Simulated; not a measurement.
# W2O5F: band edges up the ladder, part 3 of 4

Aim: the gap, band edges and levels at named points of W2O5F.

DFT PBEsol, scalar-relativistic, plane waves, PAW. Earlier steps stand in the parts before.

**4. The relaxation**

input.yaml

```yaml
crystal:
  lattice:
    - [-3.7831203919, 3.8414886117, 3.8414886117]
    - [3.7831203919, -3.8376142731, 3.8376142731]
    - [3.7831203919, 3.8376142731, -3.8376142731]
  atoms:
    - { symbol: W, position: [-0.0253600315, -0.0126800157, -0.0126800157] }
    - { symbol: W, position: [0.5106167737, 0.5106010538, 1.57199e-05] }
    - { symbol: W, position: [0.5106167737, 1.57199e-05, 0.5106010538] }
    - { symbol: W, position: [0.0009771854, 0.5004885927, 0.5004885927] }
    - { symbol: F, position: [0.2493904338, 0.2478889802, 0.0015014537] }
    - { symbol: O, position: [0.7499563685, 0.7508503922, -0.0008940237] }
    - { symbol: O, position: [0.7495940512, 0.2486229268, 0.5009711244] }
    - { symbol: O, position: [0.252365945, 0.7518761386, 0.5004898064] }
    - { symbol: F, position: [0.2493904338, 0.0015014537, 0.2478889802] }
    - { symbol: O, position: [0.7495940512, 0.5009711244, 0.2486229268] }
    - { symbol: O, position: [0.7499563685, -0.0008940237, 0.7508503922] }
    - { symbol: O, position: [0.252365945, 0.5004898064, 0.7518761386] }
    - { symbol: O, position: [0.0012223477, 0.2465292247, 0.2465292247] }
    - { symbol: O, position: [0.4990455031, 0.7495227515, 0.2495227515] }
    - { symbol: O, position: [0.4990455031, 0.2495227515, 0.7495227515] }
    - { symbol: O, position: [0.0012223477, 0.754693123, 0.754693123] }
basis:
  ecutwfc: 420
kpoints:
  mp_grid: { grid: [8, 8, 8] }
hamiltonian:
  xc: pbesol
scf:
  occupations: { method: gaussian, width: 0.1 }
output:
  forces: true
  stress: true
  eigenvalues: true
relax:
  adjacent_minimum: "off"
  f_tol: 0.005
  max_steps: 80
  cell: { stress_tol: 0.05 }
```

Run with:

```sh
$ dft run input.yaml --threads 4 --pin off --max-ram 10240MiB --backend cpu --events-out ev --progress --plain --runs-dir out
```

The program printed:

```text
Warning: RAYON_NUM_THREADS=4 ignored (pool sized by the plan → 4); use --threads N
Engine: dft, x86_64-unknown-linux-gnu
Pseudopotentials: kind: paw
Pseudopotential: W, paw, valence charge 14, recommended cutoff 420 eV (normal), W.paw
Pseudopotential: F, paw, valence charge 7, recommended cutoff 420 eV (normal), F.paw
Pseudopotential: O, paw, valence charge 6, recommended cutoff 420 eV (normal), O.paw
Functional definition: PBEsol
  exchange = pbesol_x
  correlation = pbesol_c
Crystal: 16 atoms, lattice volume = 223.085 Å³
Basis set: ecut = 420 eV, 4337 PW (Γ), exchange–correlation on 90×90×90 points (8 copies of the dense FFT grid, shifted against one another)
Bands: 81, of which v1, the nominal top of the filled ones, is band 65 counted from 1 (64 counted from 0)
Symmetry: 4 space group operations
Space group: Fmm2 (ITA 42), of the structure as read, at distance tolerance 6.1e-5 Å
k-points: 95 of 512 (time reversal used)
Non-local potential: W, projectors of the file, l = 0: 3, l = 1: 2, l = 2: 2, l = 3: 1
Non-local potential: F, projectors of the file, l = 0: 2, l = 1: 2, l = 2: 1
Non-local potential: O, projectors of the file, l = 0: 2, l = 1: 2, l = 2: 1
PAW form: soft (Blöchl's): semilocal exchange-correlation on the pseudo side does not see the compensation charge
PAW frozen core: W, regenerated for the run's functional, and the local potential with it (the file was generated under x = pbe(κ = 0.804, μ = 0.2195149727645171), c = pbe(β = 0.06672455060314922))
PAW frozen core: F, regenerated for the run's functional, and the local potential with it (the file was generated under x = pbe(κ = 0.804, μ = 0.2195149727645171), c = pbe(β = 0.06672455060314922))
PAW frozen core: O, regenerated for the run's functional, and the local potential with it (the file was generated under x = pbe(κ = 0.804, μ = 0.2195149727645171), c = pbe(β = 0.06672455060314922))
PAW one-centre angular grid: W, 590 points (default); XC on 64 Gauss nodes
PAW one-centre angular grid: F, 110 points (default); XC on 64 Gauss nodes
PAW one-centre angular grid: O, 110 points (default); XC on 64 Gauss nodes
Initial density: superposition of atomic densities (neutral atoms: chi_scale 0, normalization atom), corrected by the library's trained network
Initial wavefunctions: pseudopotential atomic-orbital guess
Functional: x = pbesol(κ = 0.804, μ = 0.12345679012345678), c = pbesol(β = 0.046)
SCF iter   1: F=—  HF=-48241.317171 eV  |F-HF|=—  |Δ(HF+E_count)|=         —  Δρ=2.41e-2  dr2=1.29e0  ethr=1.77e-3  ⟨swp⟩=5.3  Hψ=28506  notcnv=0  defer=153
preconditioner: auto → LDOS  [metal: Δε(μ)=0.038 eV  Ē_g=11.805 eV  σ=0.100 eV  W_gap=0.21  n_scr=54 (ndim 8)  ℏωp=24.6 eV  f_vac=0.212  D(μ)=1.97/eV (n_scr^D=12)  β→1.0]
SCF iter   2: F=—  HF=-48241.720795 eV  |F-HF|=—  |Δ(HF+E_count)|=   4.04e-1  Δρ=3.89e-2  dr2=2.99e0  ethr=9.90e-4  ⟨swp⟩=3.0  Hψ=14929  notcnv=0  defer=820  recentre
SCF iter   3: F=—  HF=-48241.050523 eV  |F-HF|=—  |Δ(HF+E_count)|=   6.70e-1  Δρ=2.34e-3  dr2=1.12e-2  ethr=9.90e-4  ⟨swp⟩=2.0  Hψ=12952  notcnv=0  defer=821
SCF iter   4: F=—  HF=-48241.049410 eV  |F-HF|=—  |Δ(HF+E_count)|=   1.11e-3  Δρ=9.57e-4  dr2=2.01e-3  ethr=8.60e-6  ⟨swp⟩=2.0  Hψ=12226  notcnv=0  defer=818
SCF iter   5: F=—  HF=-48241.049195 eV  |F-HF|=—  |Δ(HF+E_count)|=   2.15e-4  Δρ=2.30e-4  dr2=1.14e-4  ethr=1.54e-6  ⟨swp⟩=2.0  Hψ=10367  notcnv=0  defer=818
SCF iter   6: F=—  HF=-48241.049212 eV  |F-HF|=—  |Δ(HF+E_count)|=   1.65e-5  Δρ=9.41e-5  dr2=1.84e-5  ethr=8.74e-8  ⟨swp⟩=2.0  Hψ=10374  notcnv=0  defer=818
SCF iter   7: F=—  HF=-48241.048931 eV  |F-HF|=—  |Δ(HF+E_count)|=   2.81e-4  Δρ=3.33e-5  dr2=1.94e-6  ethr=1.42e-8  ⟨swp⟩=2.0  Hψ=11317  notcnv=0  defer=818
SCF iter   8: F=—  HF=-48241.048931 eV  |F-HF|=—  |Δ(HF+E_count)|=   1.01e-7  Δρ=1.26e-5  dr2=2.52e-7  ethr=1.49e-9  ⟨swp⟩=2.0  Hψ=11331  notcnv=0  defer=818
SCF iter   9: F=-48241.048931 eV  HF=-48241.048931 eV  |F-HF|=1.24e-8  |Δ(HF+E_count)|=   2.00e-8  Δρ=3.80e-6  dr2=2.64e-8  ethr=7.69e-11  ⟨swp⟩=12.0  Hψ=33580  notcnv=0
SCF 1 converged in 9 iterations: F = -48241.048931 eV  dr2 = 2.64e-8
relax step   1: F+E_penalty+E_count = -48241.04893102 eV  Δ(F+E_penalty+E_count) = +0.000e0 eV  max|allowed force component| = 4.586e-2 eV/Å  Δτ_max = 0.0000 Å  P = +0.219 GPa  Ω = 223.085 Å³  (9 SCF iters, dr2 threshold 1.00e-7 eV, accepted)
Crystal: 16 atoms, lattice volume = 223.307 Å³
Initial density: handed on by an earlier stage of this run
Initial wavefunctions: those handed on with the density
iter 1 solved again at ethr=1.11e-7 eV; its pass at ethr=3.10e-3 eV (dr2=1.44e-4 eV) is discarded
SCF iter   1: F=—  HF=-48241.048295 eV  |F-HF|=—  |Δ(HF+E_count)|=         —  Δρ=2.67e-4  dr2=1.26e-4  ethr=1.11e-7  ⟨swp⟩=2.3  Hψ=31108  notcnv=0
preconditioner: auto → LDOS  [metal: Δε(μ)=0.035 eV  Ē_g=12.003 eV  σ=0.100 eV  W_gap=0.19  n_scr=54 (ndim 8)  ℏωp=24.6 eV  f_vac=0.212  D(μ)=2.25/eV (n_scr^D=12)  β→1.0]
SCF iter   2: F=—  HF=-48241.048333 eV  |F-HF|=—  |Δ(HF+E_count)|=   3.77e-5  Δρ=3.60e-4  dr2=2.38e-4  ethr=9.65e-8  ⟨swp⟩=2.4  Hψ=12493  notcnv=0
SCF iter   3: F=—  HF=-48241.048281 eV  |F-HF|=—  |Δ(HF+E_count)|=   5.13e-5  Δρ=1.10e-4  dr2=2.68e-5  ethr=9.65e-8  ⟨swp⟩=2.0  Hψ=12157  notcnv=0
SCF iter   4: F=—  HF=-48241.048276 eV  |F-HF|=—  |Δ(HF+E_count)|=   5.56e-6  Δρ=2.55e-5  dr2=1.33e-6  ethr=2.06e-8  ⟨swp⟩=2.0  Hψ=11926  notcnv=0
SCF iter   5: F=-48241.048276 eV  HF=-48241.048276 eV  |F-HF|=2.03e-8  |Δ(HF+E_count)|=   2.48e-7  Δρ=4.85e-6  dr2=3.49e-8  ethr=1.38e-10  ⟨swp⟩=4.3  Hψ=31526  notcnv=0
the search or the solves at the SCF's close seem to have found levels that the self-consistency loop had missed (the run counts 1). By its estimate they hold under 1e-12 electrons; where the run keeps them, the occupations were computed again with them
SCF 2 converged in 5 iterations: F = -48241.048276 eV  dr2 = 3.49e-8
relax step   2: F+E_penalty+E_count = -48241.04827553 eV  Δ(F+E_penalty+E_count) = +6.555e-4 eV  max|allowed force component| = 2.869e-2 eV/Å  Δτ_max = 0.0017 Å  P = -0.017 GPa  Ω = 223.307 Å³  energy of the carried Pulay correction = -9.445e-4 eV  (5 SCF iters, dr2 threshold 1.79e-7 eV, accepted)
Crystal: 16 atoms, lattice volume = 223.325 Å³
iter 1 solved again at ethr=1.63e-8 eV; its pass at ethr=3.10e-3 eV (dr2=2.12e-5 eV) is discarded
SCF iter   1: F=—  HF=-48241.048271 eV  |F-HF|=—  |Δ(HF+E_count)|=         —  Δρ=1.43e-4  dr2=2.35e-5  ethr=1.63e-8  ⟨swp⟩=2.0  Hψ=31034  notcnv=0
preconditioner: auto → LDOS  [metal: Δε(μ)=0.036 eV  Ē_g=12.002 eV  σ=0.100 eV  W_gap=0.20  n_scr=54 (ndim 8)  ℏωp=24.6 eV  f_vac=0.212  D(μ)=2.24/eV (n_scr^D=12)  β→1.0]
SCF iter   2: F=—  HF=-48241.048287 eV  |F-HF|=—  |Δ(HF+E_count)|=   1.56e-5  Δρ=7.59e-5  dr2=1.28e-5  ethr=1.63e-8  ⟨swp⟩=2.0  Hψ=13510  notcnv=0
SCF iter   3: F=—  HF=-48241.048283 eV  |F-HF|=—  |Δ(HF+E_count)|=   4.17e-6  Δρ=2.81e-5  dr2=1.54e-6  ethr=9.81e-9  ⟨swp⟩=2.0  Hψ=13503  notcnv=0
SCF iter   4: F=—  HF=-48241.048282 eV  |F-HF|=—  |Δ(HF+E_count)|=   2.83e-7  Δρ=8.38e-6  dr2=1.26e-7  ethr=1.18e-9  ⟨swp⟩=2.0  Hψ=12048  notcnv=0
SCF iter   5: F=-48241.048282 eV  HF=-48241.048282 eV  |F-HF|=1.13e-8  |Δ(HF+E_count)|=   2.27e-8  Δρ=2.70e-6  dr2=1.37e-8  ethr=3.96e-11  ⟨swp⟩=6.2  Hψ=27916  notcnv=0
SCF 3 converged in 5 iterations: F = -48241.048282 eV  dr2 = 1.37e-8
relax step   3: F+E_penalty+E_count = -48241.04828221 eV  Δ(F+E_penalty+E_count) = -6.681e-6 eV  max|allowed force component| = 2.075e-2 eV/Å  Δτ_max = 0.0013 Å  P = -0.037 GPa  Ω = 223.325 Å³  energy of the carried Pulay correction = -1.025e-3 eV  (5 SCF iters, dr2 threshold 5.14e-8 eV, accepted)
[... 11 lines left out ...]
relax step   4: F+E_penalty+E_count = -48241.04871108 eV  Δ(F+E_penalty+E_count) = -4.289e-4 eV  max|allowed force component| = 2.299e-2 eV/Å  Δτ_max = 0.0061 Å  P = +0.003 GPa  Ω = 223.290 Å³  energy of the carried Pulay correction = -8.739e-4 eV  (7 SCF iters, dr2 threshold 2.69e-8 eV, accepted)
[... 10 lines left out ...]
relax step   5: F+E_penalty+E_count = -48241.04874777 eV  Δ(F+E_penalty+E_count) = -3.669e-5 eV  max|allowed force component| = 3.966e-3 eV/Å  Δτ_max = 0.0037 Å  P = +0.000 GPa  Ω = 223.292 Å³  energy of the carried Pulay correction = -8.831e-4 eV  (6 SCF iters, dr2 threshold 3.30e-8 eV, accepted)
Initial wavefunctions: pseudopotential atomic-orbital guess (no wavefunctions were taken with the density)
iter 1 solved again at ethr=6.95e-8 eV; its pass at ethr=3.10e-3 eV (dr2=9.03e-5 eV) is discarded
SCF iter   1: F=—  HF=-48241.049758 eV  |F-HF|=—  |Δ(HF+E_count)|=         —  Δρ=2.83e-5  dr2=6.21e-8  ethr=6.95e-8  ⟨swp⟩=4.0  Hψ=52993  notcnv=0
SCF iter   2: F=—  HF=-48241.049556 eV  |F-HF|=—  |Δ(HF+E_count)|=   2.02e-4  Δρ=6.46e-6  dr2=7.61e-8  ethr=4.78e-11  ⟨swp⟩=3.7  Hψ=18424  notcnv=0
SCF iter   3: F=—  HF=-48241.049556 eV  |F-HF|=—  |Δ(HF+E_count)|=   4.15e-9  Δρ=5.29e-6  dr2=5.81e-8  ethr=4.78e-11  ⟨swp⟩=2.2  Hψ=12384  notcnv=0
SCF iter   4: F=—  HF=-48241.049556 eV  |F-HF|=—  |Δ(HF+E_count)|=   1.27e-8  Δρ=2.25e-6  dr2=9.03e-9  ethr=4.47e-11  ⟨swp⟩=2.0  Hψ=10947  notcnv=0
SCF iter   5: F=—  HF=-48241.049556 eV  |F-HF|=—  |Δ(HF+E_count)|=  3.71e-10  Δρ=5.49e-7  dr2=5.38e-10  ethr=6.95e-12  ⟨swp⟩=2.1  Hψ=10008  notcnv=0
SCF iter   6: F=-48241.049556 eV  HF=-48241.049556 eV  |F-HF|=7.28e-12  |Δ(HF+E_count)|=  8.00e-11  Δρ=7.85e-8  dr2=1.08e-11  ethr=1.00e-12  ⟨swp⟩=4.8  Hψ=31043  notcnv=0
SCF 6 converged in 6 iterations: F = -48241.049556 eV  dr2 = 1.08e-11
relax step   6: F+E_penalty+E_count = -48241.04955552 eV  Δ(F+E_penalty+E_count) = -8.077e-4 eV  max|allowed force component| = 3.954e-3 eV/Å  Δτ_max = 0.0000 Å  P = +0.007 GPa  Ω = 223.292 Å³  stress off target by 1.40e-2 GPa  SCF on the basis re-selected at this cell (its energy is not comparable with the rows above)  (6 SCF iters)
basis re-selected at this cell: Δ(F+E_penalty+E_count) = -8.077e-4 eV, ΔP = +0.007 GPa vs the last step (what re-selecting the basis moved, of the pressure what is left beyond the Pulay correction that the steps carried, after the strain that the cell walked since its last selection, with what the two solves' SCF thresholds leave and, on support functions, any second-order correction that the steps lacked; it is no measure of the basis error at this ecutwfc). This SCF's stress stands 1.40e-2 GPa from its target on what of the cell is left free (relax.cell.stress_tol is 5.00e-2 GPa) and its largest allowed force component is 3.95e-3 eV/Å (relax.f_tol is 5.00e-3 eV/Å): within both
SCF converged after 6 iterations
Free energy (F): -48241.049556 eV
Harris-Foulkes:  -48241.049556 eV  (|F-HF|=7.28e-12)
Internal energy: -48241.038434 eV  (E = F + TS)
E sigma→0 (E₀):  -48241.043995 eV
Entropy (-TS):   -0.011121 eV (-0.695 meV/atom)
Fermi energy:    7.656114 eV
--- Per-component energies (eV) ---
  E_band       = -1452.058916
  E_kinetic    = 3942.427960
  E_local      = -11473.187228  (includes V_loc(G=0)·N_el)
  E_nonlocal   = 633.982242
  E_hartree    = 4255.475431
  E_xc         = -1932.644671
  E_vxc        = -2073.046557  (∫ρ·V_xc dr)
  E_paw        = -35652.473901  (= ΣΔE_a)
  E_vpaw       = -993.214606  (= ΣTr[D̂ρ^β])
  E_aug_tail   = 0.028490  (compensation charges beyond the density's cutoff)
  E_ewald      = -8015.971691
  E_core_change = 1.324933  (= ΣΔE_core)
  E_smearing   = -0.011121  (= −TS)
  E_closure    = 0.000000  (closes the sum)
  Σ components = -48241.049556   (vs F -48241.049556, Δ=0.00e0)
--- Forces (eV/Å), atoms counted from 1 ---
  atom   1  W     -0.00000000    -0.00088393    -0.00088393
  atom   2  W      0.00000000     0.00355589    -0.00055673
  atom   3  W      0.00000000    -0.00055673     0.00355589
  atom   4  W     -0.00000000    -0.00395359    -0.00395359
  atom   5  F      0.00000000    -0.00028458     0.00118931
  atom   6  O      0.00000000     0.00023779    -0.00034999
  atom   7  O      0.00000000     0.00103635     0.00132079
  atom   8  O     -0.00000000    -0.00030931     0.00004581
  atom   9  F      0.00000000     0.00118931    -0.00028458
  atom  10  O      0.00000000     0.00132079     0.00103635
  atom  11  O     -0.00000000    -0.00034999     0.00023779
  atom  12  O     -0.00000000     0.00004581    -0.00030931
  atom  13  O     -0.00098506    -0.00018174    -0.00018174
  atom  14  O      0.00000000    -0.00034218    -0.00034218
  atom  15  O     -0.00000000    -0.00034218    -0.00034218
  atom  16  O      0.00098506    -0.00018174    -0.00018174
  max |Σ_I F_I| component: 5.79e-8 eV/Å
--- Stress (GPa, compression-positive) ---
        0.013996       0.000000      -0.000000
        0.000000       0.004130       0.000337
       -0.000000       0.000337       0.004130
  P = ⅓ Tr σ = 0.0074 GPa (0.074 kbar)
--- Band table (eV; the first three rows and the last of 95) ---
  k-point 0: bands = ["-68.5506", "-68.3139", "-68.3136", "-68.1588", "-33.0189", "-33.0078", "-32.8139", "-32.7597", "-32.7595", "-32.6348", "-32.5520", "-32.5520", "-32.5518", "-32.4399", "-32.3978", "-32.3963", "-17.6785", "-17.5617", "-12.2590", "-11.9293", "-11.8946", "-11.8784", "-11.5349", "-11.4441", "-10.3516", "-10.3246", "-10.1790", "-10.1778", "-2.3464", "-2.2833", "-1.0165", "-1.0015", "-0.6504", "-0.5998", "-0.2696", "-0.0189", "0.0254", "1.2203", "1.4746", "1.5867", "1.6111", "1.7782", "1.9923", "2.3230", "2.3268", "2.3984", "2.4385", "2.4708", "2.5989", "3.3561", "3.4022", "3.4141", "3.7581", "3.8847", "3.9108", "4.5095", "4.5358", "4.5810", "4.6578", "4.6762", "4.7466", "5.1385", "5.5073", "5.5121", "6.7647", "6.7716", "6.8650", "9.7009", "9.8438", "9.8569", "9.8657", "10.2947", "10.3029", "11.0481", "11.2930", "11.4052", "11.5468", "11.5560", "12.2504", "12.6901", "12.7524"]
  k-point 1: bands = ["-68.5506", "-68.3139", "-68.3136", "-68.1588", "-33.0182", "-33.0070", "-32.8133", "-32.7611", "-32.7596", "-32.6317", "-32.5550", "-32.5520", "-32.5509", "-32.4406", "-32.3986", "-32.3967", "-17.6755", "-17.5599", "-12.2326", "-11.9464", "-11.8728", "-11.8350", "-11.5130", "-11.4230", "-10.4238", "-10.3982", "-10.2418", "-10.1785", "-2.3236", "-2.1882", "-0.8748", "-0.8538", "-0.6165", "-0.4758", "-0.2347", "0.0271", "0.0859", "1.1542", "1.3825", "1.5268", "1.5796", "1.7126", "1.9308", "2.1393", "2.2663", "2.3169", "2.4585", "2.6191", "2.6831", "3.2496", "3.2905", "3.4162", "3.5402", "4.0133", "4.0447", "4.3771", "4.4313", "4.5049", "4.5638", "4.6121", "4.6738", "5.1048", "5.4469", "5.4906", "6.9098", "7.0119", "7.1508", "9.6174", "9.7842", "9.8599", "9.8865", "10.1849", "10.2290", "11.1341", "11.2373", "11.3909", "11.4726", "11.6120", "12.4603", "12.7257", "12.9516"]
  k-point 2: bands = ["-68.5506", "-68.3138", "-68.3137", "-68.1588", "-33.0170", "-33.0048", "-32.8118", "-32.7648", "-32.7596", "-32.6228", "-32.5641", "-32.5520", "-32.5482", "-32.4423", "-32.4012", "-32.3969", "-17.6688", "-17.5553", "-12.1820", "-11.9690", "-11.8193", "-11.6997", "-11.4718", "-11.3339", "-10.6215", "-10.5958", "-10.4104", "-10.1788", "-2.3177", "-1.8616", "-0.6778", "-0.4496", "-0.3769", "-0.1658", "-0.0511", "0.1401", "0.2906", "0.8816", "1.1235", "1.3816", "1.5338", "1.5753", "1.8460", "1.9144", "2.1698", "2.2229", "2.4904", "2.6214", "2.7505", "2.8490", "2.9515", "3.0596", "3.4560", "3.8801", "4.2021", "4.2615", "4.3597", "4.3782", "4.4493", "4.5175", "4.7742", "5.0362", "5.3390", "5.4397", "7.2758", "7.5054", "7.8268", "9.3699", "9.5985", "9.8224", "9.9298", "10.0072", "10.0509", "10.9398", "11.0135", "11.1948", "11.4360", "12.1674", "12.6992", "13.0931", "13.5639"]
  k-point 94: bands = ["-68.5506", "-68.3139", "-68.3136", "-68.1588", "-33.0189", "-33.0078", "-32.8140", "-32.7598", "-32.7594", "-32.6348", "-32.5521", "-32.5519", "-32.5518", "-32.4400", "-32.3978", "-32.3963", "-17.6757", "-17.5641", "-12.0998", "-12.0841", "-11.9917", "-11.8140", "-11.5735", "-11.3765", "-10.3761", "-10.3023", "-10.1801", "-10.1786", "-2.3467", "-2.2841", "-1.0216", "-0.9999", "-0.6877", "-0.5605", "-0.1996", "0.0689", "0.0780", "1.2240", "1.5233", "1.5881", "1.6168", "1.7489", "1.9430", "2.2515", "2.2788", "2.3611", "2.3640", "2.4120", "2.5939", "3.3816", "3.3983", "3.4267", "3.6105", "3.7876", "3.8148", "4.4691", "4.4736", "4.5260", "4.7955", "4.8239", "4.8487", "5.1553", "5.5110", "5.5250", "6.8227", "6.8659", "6.8823", "9.6775", "9.8075", "9.8201", "9.8649", "10.2586", "10.2832", "10.9241", "11.3238", "11.4475", "11.5526", "11.5981", "11.8538", "13.4476", "14.1928"]
--- Relaxed structure (5 steps of the walk, 5 accepted, 1 SCFs on fresh bases) ---
  F+E_penalty+E_count = -48241.04955552 eV   max|allowed force component| = 3.954e-3 eV/Å   (the final SCF, on the basis selected at the relaxed cell)
  cell:  # Å, volume = 223.2922 Å³
    - [-3.7835612770415556, 3.844005915962698, 3.844005915962698]
    - [3.7835612770415556, -3.8382095983894575, 3.8382095983894575]
    - [3.7835612770415556, 3.8382095983894575, -3.8382095983894575]
  atoms:
    - { symbol: W, position: [-0.02655566051350675, -0.013277830256753387, -0.013277830256753387] }
    - { symbol: W, position: [0.5109063750006064, 0.509955079381487, 0.0009512956191194481] }
    - { symbol: W, position: [0.5109063750006064, 0.000951295619119461, 0.509955079381487] }
    - { symbol: W, position: [0.0030900222463515646, 0.5015450111231757, 0.5015450111231756] }
    - { symbol: F, position: [0.24938372576449763, 0.24754409169989292, 0.0018396340646046944] }
    - { symbol: O, position: [0.7495769957872198, 0.7505688242898869, -0.0009918285026670652] }
    - { symbol: O, position: [0.7496737793566907, 0.2486403462087907, 0.5010334331478998] }
    - { symbol: O, position: [0.2523590123590768, 0.7520165764502253, 0.5003424359088513] }
    - { symbol: F, position: [0.24938372576449766, 0.0018396340646046861, 0.24754409169989294] }
    - { symbol: O, position: [0.7496737793566907, 0.5010334331478999, 0.24864034620879072] }
    - { symbol: O, position: [0.7495769957872198, -0.000991828502667076, 0.7505688242898869] }
    - { symbol: O, position: [0.2523590123590769, 0.5003424359088514, 0.7520165764502253] }
    - { symbol: O, position: [0.0010302951101762699, 0.2465072435212498, 0.2465072435212498] }
    - { symbol: O, position: [0.4988026357053094, 0.7494013178526544, 0.2494013178526548] }
    - { symbol: O, position: [0.49880263570530947, 0.2494013178526548, 0.7494013178526545] }
    - { symbol: O, position: [0.001030295110176299, 0.7545230515889264, 0.7545230515889264] }
```

It took 5.1 min on 4 threads of Intel Xeon at 2.70GHz, shared host; peak memory 1.6 GiB.

Relaxation path:

| step | E - E(step 1) (eV/cell) | largest force component (eV/Å) | pressure (GPa) | volume (Å³) |
| --- | --- | --- | --- | --- |
| 1 | 0.0000 | 0.0459 | 0.22 | 223.09 |
| 2 | 0.0007 | 0.0287 | -0.02 | 223.31 |
| 3 | 0.0006 | 0.0208 | -0.04 | 223.33 |
| 4 | 0.0002 | 0.0230 | 0.00 | 223.29 |
| 5 | 0.0002 | 0.0040 | 0.00 | 223.29 |
| 6 | -0.0006 | 0.0040 | 0.01 | 223.29 |

Step 1 is the start. Step 6 repeats the geometry before it on a plane-wave basis chosen anew for that cell, so its energy need not be comparable with the rows above.

|  | before | after | change |
| --- | --- | --- | --- |
| a (Å) | 6.620 | 6.623 | 0.0 % |
| b (Å) | 6.616 | 6.617 | 0.0 % |
| c (Å) | 6.616 | 6.617 | 0.0 % |
| volume (Å³/atom) | 13.94 | 13.96 | +0.1 % |
| shortest distance (Å) | 1.818 | 1.816 | -0.1 % |
| space group (0.01 Å) | Fmm2 | Fmm2 | same |

Forces and stress were held to the start's 4 operations: a distortion of lower symmetry was not tested.

[end of part 3 of 4]
